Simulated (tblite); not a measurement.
# GFN1-xTB run of BSiSbH6 (SMILES [BH2][SbH][SiH3])

What is the vertical singlet–triplet gap of BSiSbH6 at GFN1-xTB? 

The calculation is run with tblite 0.8.0.

23 further runs of the same task are left out: 23 set aside as unsound or not needed.

## (1) The system as given

The species is BSiSbH6 (9 atoms), meant as a singlet with charge 0. SMILES: `[BH2][SbH][SiH3]`. Geometry: a GFN2-xTB relaxation, a rough one for these elements and not checked as a minimum.

Bond lengths: B1–Sb2 2.137 Å, Sb2–Si3 2.534 Å, B1–H4 1.168 Å, B1–H5 1.165 Å, Sb2–H6 1.685 Å, Si3–H7 1.460 Å, Si3–H8 1.460 Å, Si3–H9 1.462 Å. Some angles: B1–Sb2–Si3 96.6°, B1–Sb2–H6 97.5°, Si3–Sb2–H6 93.6°, Sb2–B1–H4 118.7°, Sb2–B1–H5 121.8°, Sb2–Si3–H7 108.0°, Sb2–Si3–H8 108.7°, Sb2–Si3–H9 115.5°, H4–B1–H5 119.1°, H7–Si3–H8 108.5°.

## (2) Energy and gradient at GFN1-xTB

Contents of molecule.xyz:

```xyz
9

B     -1.219430     1.122340    -1.023770
Sb     0.855440     1.029450    -0.519070
Si     0.777460    -1.237290     0.610360
H     -1.638920     0.368660    -1.810610
H     -1.908200     1.978970    -0.636960
H      0.765100     1.874210     0.935650
H      2.135070    -1.581280     1.023440
H      0.324810    -2.228250    -0.361990
H     -0.091330    -1.326820     1.782950
```

Contents of calc.py:

```python
import json
import numpy as np
from ase.io import read
from tblite.ase import TBLite
from ase.units import Debye

molecule = read("molecule.xyz")
start = molecule.get_positions()

molecule.calc = TBLite(method="GFN1-xTB", accuracy=0.1, spin_polarization=1.0, verbosity=0)
print(f"E: {molecule.get_potential_energy():.6f} eV")
print(f"Dipole: {np.linalg.norm(molecule.get_dipole_moment()) / Debye:.4f} D")
for a, q in zip(molecule, molecule.get_charges()):
    print(f"{a.symbol}{a.index + 1} {q:+.4f}")
print("Forces (eV/angstrom):")
for a, F in zip(molecule, molecule.get_forces()):
    print(f"{a.symbol:<2} {F[0]:11.6f} {F[1]:11.6f} {F[2]:11.6f}")
json.dump(dict(energy=molecule.get_potential_energy(), forces=molecule.get_forces().tolist(), dipole=molecule.get_dipole_moment().tolist(), charges=molecule.get_charges().tolist(),
               symbols=molecule.get_chemical_symbols(), start=start.tolist(), final=molecule.positions.tolist()), open("results.json", "w"))
```

Launch:

```
$ python calc.py
```

Standard output:

```text
E: -243.534772 eV
Dipole: 2.0244 D
B1 +0.1125
Sb2 +0.1337
Si3 +0.1773
H4 -0.0748
H5 -0.0697
H6 -0.0675
H7 -0.0718
H8 -0.0722
H9 -0.0676
Forces (eV/angstrom):
B     0.012850   -0.238722    0.396278
Sb    1.064796   -0.081018    0.024141
Si   -0.206096    0.585053   -0.216258
H    -0.377454   -0.165218   -0.487603
H    -0.547487    0.388693    0.009682
H    -0.051650    0.043515    0.056971
H    -0.153199   -0.168943    0.056253
H     0.096957   -0.127671    0.213540
H     0.161284   -0.235689   -0.053004
```

Wall time 1.4 s (1 thread of Intel Xeon at 2.50GHz (Skylake/Cascade Lake), shared host); peak memory 0.091 GiB.

## (3) The triplet

Contents of script.py:

```python
import json
import numpy as np
from ase import Atoms
from ase.units import Bohr
from tblite.ase import TBLite
from ase.units import Debye

mol = Atoms(["B", "Sb", "Si", "H", "H", "H", "H", "H", "H"], positions=Bohr * np.array([
    [-2.304389, 2.120915, -1.934645],
    [1.616547, 1.945379, -0.980900],
    [1.469186, -2.338139, 1.153413],
    [-3.097110, 0.696666, -3.421557],
    [-3.605975, 3.739711, -1.203680],
    [1.445829, 3.541744, 1.768122],
    [4.034698, -2.988186, 1.934021],
    [0.613802, -4.210782, -0.684062],
    [-0.172589, -2.507326, 3.369287],
]))
start = mol.get_positions()

mol.calc = TBLite(
    method="GFN1-xTB",
    charge=0,
    multiplicity=3,
    accuracy=0.1,
    spin_polarization=1.0,
)
print(f"E: {mol.get_potential_energy():.6f} eV")
print(f"Dipole: {np.linalg.norm(mol.get_dipole_moment()) / Debye:.4f} D")
print("Charges:", np.round(mol.get_charges(), 4))
print("Forces (eV/angstrom):")
for a, F in zip(mol, mol.get_forces()):
    print(f"{a.symbol:<2} {F[0]:11.6f} {F[1]:11.6f} {F[2]:11.6f}")
json.dump(dict(energy=mol.get_potential_energy(), forces=mol.get_forces().tolist(), dipole=mol.get_dipole_moment().tolist(), charges=mol.get_charges().tolist(),
               symbols=mol.get_chemical_symbols(), start=start.tolist(), final=mol.positions.tolist()), open("results.json", "w"))
```

Launch:

```
$ python script.py
```

Standard output:

```text
------------------------------------------------------------
  cycle        total energy    energy error   density error
------------------------------------------------------------
      1     -8.742300286545  -8.8177624E+00   3.7994644E-01
      2     -8.783958436560  -4.1658150E-02   1.9719794E-01
      3     -8.800536040163  -1.6577604E-02   1.6492260E-01
      4     -8.858461891133  -5.7925851E-02   2.5567769E-02
      5     -8.859898152782  -1.4362616E-03   1.1284220E-02
      6     -8.859974009911  -7.5857129E-05   4.9161975E-03
      7     -8.859986594956  -1.2585045E-05   8.9464566E-04
      8     -8.859987121274  -5.2631821E-07   5.0685653E-04
      9     -8.859987214665  -9.3390661E-08   1.4075458E-04
     10     -8.859987246139  -3.1474432E-08   2.6404744E-05
     11     -8.859987246218  -7.8786755E-11   1.2621184E-05
     12     -8.859987246463  -2.4532909E-10   5.0500131E-06
     13     -8.859987246489  -2.6172842E-11   1.3281595E-06
------------------------------------------------------------

 total:                                   0.023 sec
E: -241.092533 eV
Dipole: 3.2040 D
Charges: [-0.0657  0.2109  0.1815 -0.0421 -0.0366 -0.0518 -0.076  -0.0634 -0.0569]
Forces (eV/angstrom):
B    -1.191754    0.237701   -0.600208
Sb    0.560133    0.144022    0.066250
Si    0.316472    0.322157    0.056339
H     0.192858   -0.570479   -0.303529
H    -0.011688    0.497012    0.464160
H     0.116104    0.008471    0.133607
H    -0.121119   -0.464094    0.138168
H     0.049805   -0.064063    0.166258
H     0.089188   -0.110728   -0.121045
```

It took 0.39 s on 1 thread of Intel Xeon at 2.50GHz (Skylake/Cascade Lake), shared host.

## (4) What came out

Level: GFN1-xTB.

| quantity | value |
| --- | --- |
| singlet: total energy | -8.94974 Eh |
| singlet: dipole moment | 2.02 D |
| singlet: largest force on an atom | 1.068 eV/Å |
| triplet: total energy | -8.85999 Eh |
| triplet: dipole moment | 3.20 D |
| triplet: largest force on an atom | 1.355 eV/Å |
| vertical energy of the triplet above the singlet | 2.442 eV |

What this shows: At this shape the triplet lies 2.44 eV (56 kcal/mol) above the singlet. The largest force (singlet) is 1.07 eV/Å: the shape isn't a stationary point for this species at this level. Mulliken charges (singlet) run from -0.07 on H4 to +0.18 on Si3.
